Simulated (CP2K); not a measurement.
**GFN2-xTB run of C3H9NSi (SMILES C=C[SiH](C)N)**

Aim: the vertical electron affinity of C3H9NSi at GFN2-xTB, from 2 runs. 

The results are computed with CP2K 2026.2.

2 further runs of the same task are left out: 1 that didn't finish, 1 set aside as unsound or not needed.

## Step 1: Starting point

C3H9NSi: 14 atoms, total charge 0, spin state singlet. As SMILES, `C=C[SiH](C)N`. Geometry: a rough force-field guess. This is one conformer, not always the lowest.

Bond lengths: C1–C2 1.302 Å, C2–Si3 1.802 Å, Si3–C4 1.867 Å, Si3–N5 1.709 Å, C1–H6 1.145 Å, C1–H7 1.090 Å, C2–H8 1.064 Å, Si3–H9 1.437 Å, C4–H10 1.123 Å, C4–H11 1.147 Å, C4–H12 1.041 Å, N5–H13 1.062 Å, N5–H14 0.983 Å. Some angles: C1–C2–Si3 125.0°, C2–Si3–C4 116.1°, C2–Si3–N5 108.9°, C4–Si3–N5 108.3°, C1–C2–H8 123.2°, Si3–C2–H8 111.8°, C2–C1–H6 119.6°, C2–C1–H7 125.8°, C2–Si3–H9 111.4°, C4–Si3–H9 108.9°.

## Step 2: A single-point energy at GFN2-xTB

File molecule.inp:

```
&GLOBAL
  PROJECT molecule
  RUN_TYPE ENERGY
  PRINT_LEVEL MEDIUM
&END GLOBAL

&FORCE_EVAL
  METHOD Quickstep
  &DFT
    CHARGE 0
    MULTIPLICITY 1
    # Quickstep
    &QS
      METHOD XTB
      EPS_DEFAULT 1.0E-10
      &XTB
        GFN_TYPE TBLITE
        &TBLITE
          METHOD GFN2
        &END TBLITE
        CHECK_ATOMIC_CHARGES F
      &END XTB
    &END QS
    # cluster boundary conditions
    &POISSON
      PERIODIC NONE
      POISSON_SOLVER ANALYTIC
    &END POISSON
    # SCF settings
    &SCF
      SCF_GUESS ATOMIC
      EPS_SCF 1.0E-06
      MAX_SCF 150
      ADDED_MOS 2
      &DIAGONALIZATION
        ALGORITHM STANDARD
      &END DIAGONALIZATION
      &MIXING
        METHOD DIRECT_P_MIXING
        ALPHA 0.4
      &END MIXING
    &END SCF
    &PRINT
      &MOMENTS
        PERIODIC F
        REFERENCE COM
        MAX_MOMENT 1
      &END MOMENTS
      &MO ON
        ENERGIES T
        OCCUPATION_NUMBERS T
        NDIGITS 6
        &EACH
          QS_SCF 0
        &END EACH
        ADD_LAST NUMERIC
      &END MO
      &HIRSHFELD OFF
      &END HIRSHFELD
    &END PRINT
  &END DFT
  &SUBSYS
    &CELL
      ABC [angstrom] 21.3 20.6 19.3
      PERIODIC NONE
    &END CELL
    &COORD
      UNIT bohr
      C     -3.7429805     1.6062672     0.7976534
      C     -2.4982179     0.4705418    -0.9955077
      Si     0.8422509    -0.1887836    -0.9386270
      C      1.8143261    -3.1363784     0.7381270
      N      2.3785983     2.3054659     0.4217869
      H     -5.8519149     2.0186054     0.5389499
      H     -2.9224615     2.4267863     2.4995407
      H     -3.3608779    -0.1872719    -2.6892692
      H      1.8880254    -0.2158067    -3.4445928
      H      0.7866930    -4.7783615    -0.1294462
      H      1.0079799    -3.1165363     2.7491736
      H      3.7507284    -3.4823873     0.7976534
      H      1.6705179     3.9790073    -0.4291568
      H      4.2125775     2.2434829     0.1383280
    &END COORD
    &TOPOLOGY
      &CENTER_COORDINATES
      &END CENTER_COORDINATES
    &END TOPOLOGY
  &END SUBSYS
&END FORCE_EVAL
```

Launch:

```sh
$ OMP_NUM_THREADS=1 cp2k.psmp molecule.inp > molecule.out
```

The program printed:

```text
CP2K| version string:                                       CP2K version 2026.2
 CP2K| Input file name                                              molecule.inp

 GLOBAL| Basis set file name                                           BASIS_SET
 GLOBAL| Potential file name                                           POTENTIAL
 GLOBAL| Coordinate file name                                      __STD_INPUT__
 GLOBAL| Method name                                                        CP2K
 GLOBAL| Project name                                                   molecule
 GLOBAL| Run type                                                         ENERGY
 GLOBAL| FFT library                                                       FFTW3
 GLOBAL| Diagonalization library                                       ScaLAPACK
 GLOBAL| Global print level                                               MEDIUM
 GLOBAL| Total number of message passing processes                             1
 GLOBAL| Number of threads for this process                                    1
 GLOBAL| CPU model name                                                  UNKNOWN

 CELL| Volume [angstrom^3]:                                          8468.454000
 CELL| Vector a [angstrom]:      21.300     0.000     0.000   |a| =    21.300000
 CELL| Vector b [angstrom]:       0.000    20.600     0.000   |b| =    20.600000
 CELL| Vector c [angstrom]:       0.000     0.000    19.300   |c| =    19.300000
 CELL| Angle (b,c), alpha [degree]:                                    90.000000
 CELL| Angle (a,c), beta  [degree]:                                    90.000000
 CELL| Angle (a,b), gamma [degree]:                                    90.000000
 CELL| Numerically orthorhombic:                                             YES
 CELL| Periodicity                                                          NONE

 GENERATE|  Preliminary Number of Bonds generated:                             0
 GENERATE|  Achieved consistency in connectivity generation.

                  #####   #####        #     #   #     #       #
                 #     # #     #      #    ##### #     #   # #####  ####
                 #     # #           #       #   ###   #       #   #    #
                 #     #  #####     #        #   #  #  #   #   #   ######
                 #   # #       #   #         #   #   # #   #   #   #
                 #    #  #     #  #          #   #  #  # # #   #    #   #
                  #### #  #####  #           #   ###   ##  #   #     ###

                                   GFN2-xTB
                                 Version 0.0

 xTB| Parameter file                                             xTB1_parameters
 xTB| Basis expansion STO-NG                                                   6
 xTB| Basis expansion STO-NG for Hydrogen                                      4
 xTB| Repulsive pair potential accuracy                               0.1000E-09
 xTB| Repulsive enhancement factor                                      0.000000
 xTB| Halogen interaction potential                                            T
 xTB| Halogen interaction potential cutoff radius                         20.000
 xTB| Nonbonded interactions                                                   F
 xTB| vdW potential type:                                              DFTD3(BJ)
 xTB| D3 Dispersion: Parameter                                         dftd3.dat
 xTB| Huckel constants ks kp kd                        1.850     2.250     2.000
 xTB| Huckel constants ksp k2sh                                  2.080     2.850
 xTB| Mataga-Nishimoto exponent                                            2.000
 xTB| Repulsion potential exponent                                         1.500
 xTB| Coordination number scaling kcn(s) kcn(p) kc     0.006    -0.003    -0.005
 xTB| Electronegativity scaling                                           -0.007
 xTB| Halogen potential scaling kxr kx2                          1.300     0.440
 xTB| SCC mixer:                                                       AUTO
 xTB| tblite accuracy:                                                 1.000E+00
 xTB| tblite SCC mixer damping:                                            0.400
 xTB| tblite SCC mixer iterations:                                           250
 xTB| tblite SCC mixer memory:                                               250
 xTB| tblite SCC mixer solver:                                         GVD
 xTB| tblite SCC mixer omega0:                                         1.000E-02
 xTB| tblite SCC mixer min weight:                                     1.000E+00
 xTB| tblite SCC mixer max weight:                                     1.000E+05
 xTB| tblite SCC mixer weight factor:                                  1.000E-02

 ATOMIC KIND INFORMATION

  1. Atomic kind: C                                     Number of atoms:       3

     Orbital Basis Set                                                 C _STO-4G

       Number of orbital shell sets:                                           2
       Number of orbital shells:                                               2
       Number of primitive Cartesian functions:                                8
       Number of Cartesian basis functions:                                    4
       Number of spherical basis functions:                                    4
       Norm type:                                                              3

     AE Potential information for                                         Carbon
       Gaussian exponent of the core charge distribution:               3.373250
       Electronic configuration (s p d ...):                       2   2   0   0

[... 102 lines left out ...]
 POISSON| Solver                                                        ANALYTIC
 POISSON| Periodicity                                                       NONE

 Extrapolation method: initial_guess

 Number of electrons:                                                         30
 Number of occupied orbitals:                                                 15
 Number of molecular orbitals:                                                34

 Number of orbital functions:                                                 34
 Number of independent orbital functions:                                     34

 SCF WAVEFUNCTION OPTIMIZATION

  Step     Update method      Time    Convergence         Total energy    Change
  ------------------------------------------------------------------------------
     1 TBLite/Diag 0.40E+00    0.0     1.35271958       -11.9053559949 -1.19E+01
     2 TBLite/Diag 0.40E+00    0.0     1.48772234       -13.9632965332 -2.06E+00
     3 TBLite/Diag 0.40E+00    0.0     0.52323708       -15.4196459367 -1.46E+00
     4 TBLite/Diag 0.40E+00    0.0     0.11324900       -15.5414692877 -1.22E-01
     5 TBLite/Diag 0.40E+00    0.0     0.05568905       -15.5755588145 -3.41E-02
     6 TBLite/Diag 0.40E+00    0.0     0.02255250       -15.5871681236 -1.16E-02
     7 TBLite/Diag 0.40E+00    0.0     0.04251946       -15.5994875246 -1.23E-02
     8 TBLite/Diag 0.40E+00    0.0     0.00250171       -15.5997251920 -2.38E-04
     9 TBLite/Diag 0.40E+00    0.0     0.01530638       -15.6005119309 -7.87E-04
    10 TBLite/Diag 0.40E+00    0.0     0.00303876       -15.6004793861  3.25E-05
    11 TBLite/Diag 0.40E+00    0.0     0.00302539       -15.6005125250 -3.31E-05
    12 TBLite/Diag 0.40E+00    0.0     0.00014719       -15.6005125284 -3.39E-09
    13 TBLite/Diag 0.40E+00    0.0     0.00005220       -15.6005125519 -2.34E-08
    14 TBLite/Diag 0.40E+00    0.0     0.00006290       -15.6005125570 -5.10E-09
    15 TBLite/Diag 0.40E+00    0.0     0.00001574       -15.6005125578 -8.29E-10
    16 TBLite/Diag 0.40E+00    0.0     0.00000275       -15.6005125578 -4.09E-11
    17 TBLite/Diag 0.40E+00    0.0     0.00000181       -15.6005125579 -7.24E-12
    18 TBLite/Diag 0.40E+00    0.0     0.00000146       -15.6005125579  2.12E-12
    19 TBLite/Diag 0.40E+00    0.0     0.00000097       -15.6005125579 -2.79E-12

  *** SCF run converged in    19 steps ***

  Core Hamiltonian energy:                                    -15.89756161904909
  Repulsive potential energy:                                   0.25952357048703
  Electrostatic energy:                                         0.04590179279268
  Self-consistent dispersion energy:                           -0.00840096751272
  Non-self consistent dispersion energy:                        0.00002466542528
  Correction for halogen bonding:                               0.00000000000000
  Electronic entropic energy:                                  -0.00000000000000
  Fermi energy:                                                -0.25372190288827

  Total energy:                                               -15.60051255785682
  Total energy (extrapolated to T->0):                        -15.60051255785682

 MULLIKEN POPULATION ANALYSIS

  # Atom   Element   Kind        Atomic population                    Net charge
       1     C          1                 4.066520                     -0.066520
       2     C          1                 4.134838                     -0.134838
       4     C          1                 4.196209                     -0.196209
[... 10 lines of this table left out ...]
      14     H          4                 0.846820                      0.153180
 # Total charge                          30.000000                      0.000000

 TB_DIPOLE| Dipole type                                             non-periodic
 TB_DIPOLE| Ref. Point [Bohr]      21.00250437      20.01457922      18.42377135
 TB_DIPOLE| Moment [a.u.]           0.23092581       0.14432164      -0.23874884
 TB_DIPOLE| Moment [Debye]          0.58695479       0.36682897      -0.60683896
 TB_DIPOLE| Derivative [a.u.]       0.00000000       0.00000000       0.00000000

 MO| EIGENVALUES AND OCCUPATION NUMBERS
 MO|
 MO|  Index      Eigenvalue [a.u.]        Eigenvalue [eV]             Occupation
 MO|      1              -0.736067             -20.029389               2.000000
 MO|      2              -0.598153             -16.276573               2.000000
 MO|      3              -0.573162             -15.596542               2.000000
[... 30 lines of this table left out ...]
 MO|     34               0.813275              22.130351               0.000000
 MO| Sum:                                                              30.000000
 MO| E(Fermi):           -0.253722 a.u.         -6.904124 eV
 MO| Band gap:            0.158817 a.u.          4.321644 eV

 ENERGY| Total FORCE_EVAL ( QS ) energy [hartree]            -15.600512557856817

 MEMORY| Estimated peak process memory [MiB]                                 140

 -------------------------------------------------------------------------------
 ----                             MULTIGRID INFO                            ----
 -------------------------------------------------------------------------------
 total grid count     :           930              cutoff [a.u.]            1.00

 -------------------------------------------------------------------------------
 -                                                                             -
 -                                T I M I N G                                  -
 -                                                                             -
 -------------------------------------------------------------------------------
 SUBROUTINE                       CALLS  ASD         SELF TIME        TOTAL TIME
                                MAXIMUM       AVERAGE  MAXIMUM  AVERAGE  MAXIMUM
 CP2K                                 1  1.0    0.003    0.003    0.078    0.078
 qs_energies                          1  2.0    0.000    0.000    0.068    0.068
 scf_env_do_scf                       1  3.0    0.000    0.000    0.062    0.062
 scf_env_do_scf_inner_loop           19  4.0    0.009    0.009    0.062    0.062
 qs_scf_new_mos                      19  5.0    0.000    0.000    0.035    0.035
 calculate_dm_sparse                 20  6.0    0.000    0.000    0.018    0.018
 cp_dbcsr_plus_fm_fm_t               20  7.0    0.000    0.000    0.018    0.018
 qs_ks_update_qs_env                 19  5.0    0.000    0.000    0.015    0.015
 rebuild_ks_matrix                   19  6.0    0.000    0.000    0.014    0.014
 build_tblite_ks_matrix              19  7.0    0.014    0.014    0.014    0.014
 dbcsr_multiply_generic              20  8.0    0.001    0.001    0.013    0.013
 copy_dbcsr_to_fm                    39  6.4    0.000    0.000    0.009    0.009
 dbcsr_complete_redistribute         79  8.2    0.005    0.005    0.007    0.007
 make_m2s                            40  9.0    0.000    0.000    0.007    0.007
 eigensolver                         20  6.0    0.001    0.001    0.006    0.006
 -------------------------------------------------------------------------------

 -------------------------------------------------------------------------------
```

Wall time 0.44 s (1 thread of Arm Neoverse N1, shared host); peak memory 0.14 GiB.

[end of part 1 of 2]
